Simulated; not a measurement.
**BH3OS: interaction energy of a dimer with the counterpoise correction, by script**

How strongly do two molecules of BH3OS bind, and how much of that is basis error? Aim: the interaction energy of a dimer with the counterpoise correction, for BH3OS, run from a script.

All numbers are computed with the Python package of the program. Level of theory: PBE0+D4/cc-pVDZ.

## 1. Starting point

Bond lengths: O1–B2 1.324 Å, B2–S3 1.813 Å, O1–H4 0.959 Å, B2–H5 1.168 Å, S3–H6 1.323 Å. Angles: O1–B2–S3 121.9°, O1–B2–H5 118.0°, S3–B2–H5 120.1°, B2–O1–H4 118.8°, B2–S3–H6 98.1°.

No structure file is read: the coordinates are typed or built in the script.

## 2. Script

bh3os_dimer.py

```python
"""Interaction energy of two BH3OS molecules, with the counterpoise correction."""

import dft as az

FIRST = [
    ("O", (-1.0886, -0.0893, -0.9855)),
    ("B", (0.0504, 0.1699, -0.3626)),
    ("S", (0.359, -0.3809, 1.3367)),
    ("H", (-1.7676, -0.5831, -0.5219)),
    ("H", (0.8683, 0.7709, -0.9409)),
    ("H", (1.5786, 0.1125, 1.4742)),
]
SECOND = [
    ("O", (3.0675, -1.4592, -2.4231)),
    ("B", (2.4547, -2.1153, -1.4503)),
    ("S", (2.7131, -1.7001, 0.2952)),
    ("H", (3.6643, -0.7441, -2.1946)),
    ("H", (1.7297, -2.9828, -1.7446)),
    ("H", (1.9103, -2.6087, 0.8241)),
]

def energy(atoms, ghosts=()):
    molecule = az.Crystal.molecule()
    for symbol, xyz in atoms:
        molecule = molecule.atom(symbol, xyz)
    calc = (
        molecule.calculation()
        .basis(gaussian="cc-pVDZ")
        .functional("PBE0", dispersion="d4")
    )
    deck = calc.input()
    if ghosts:
        deck = deck.set(az.key.basis.gaussian.ghost_atoms, [{"symbol": s, "position_ang": list(xyz)} for s, xyz in ghosts])
    return az.Session.from_dict(deck).plan().execute().report["free_energy_ev"]


def main() -> None:
    # ghost atoms carry the functions of the partner
    both = energy(FIRST + SECOND)
    alone = energy(FIRST) + energy(SECOND)
    ghosted = energy(FIRST, SECOND) + energy(SECOND, FIRST)
    print(f"dimer {both:.6f} eV")
    print(f"interaction, uncorrected   {96.485332 * (both - alone):8.3f} kJ/mol")
    print(f"interaction, counterpoise  {96.485332 * (both - ghosted):8.3f} kJ/mol")
    print(f"basis-set superposition    {96.485332 * (alone - ghosted):8.3f} kJ/mol")


if __name__ == "__main__":
    main()
```

## 3. The run

On the command line:

```console
$ python bh3os_dimer.py
```

What it wrote:

```text
dimer -27205.101750 eV
interaction, uncorrected     48.532 kJ/mol
interaction, counterpoise    54.365 kJ/mol
basis-set superposition       5.833 kJ/mol
```

Wall time 6.5 s (1 thread of AMD EPYC 9R45 (Zen 5), shared host); peak memory 0.34 GiB.

## 4. The runs side by side

From the records of these 5 runs:

```csv
run,system,ghost atoms,energy (eV),SCF cycles,CPU time (s)
1,B2H6O2S2,not set,-27205.1017,19,2.4
2,BH3OS,not set,-13602.8024,14,0.5
3,BH3OS,not set,-13602.8023,14,0.5
4,BH3OS,a list of 6,-13602.8322,14,1.3
5,BH3OS,a list of 6,-13602.8330,14,1.4
```

Totals carry meaning only in balanced differences at one level of theory.

## 5. What came out

```
                        quantity          value
 interaction energy, uncorrected  48.532 kJ/mol
interaction energy, counterpoise  54.365 kJ/mol
                   runs compared              5
```

In words: The pair is unbound at this geometry and level. Uncorrected it is 48.532 kJ/mol, with the counterpoise correction 54.365 kJ/mol; the difference, 5.83 kJ/mol, is the superposition error. The pose is repulsive. The dimer is a generated trial pose of unrelaxed monomers, not a minimum, so the figure is no binding energy, and the basis set is small.
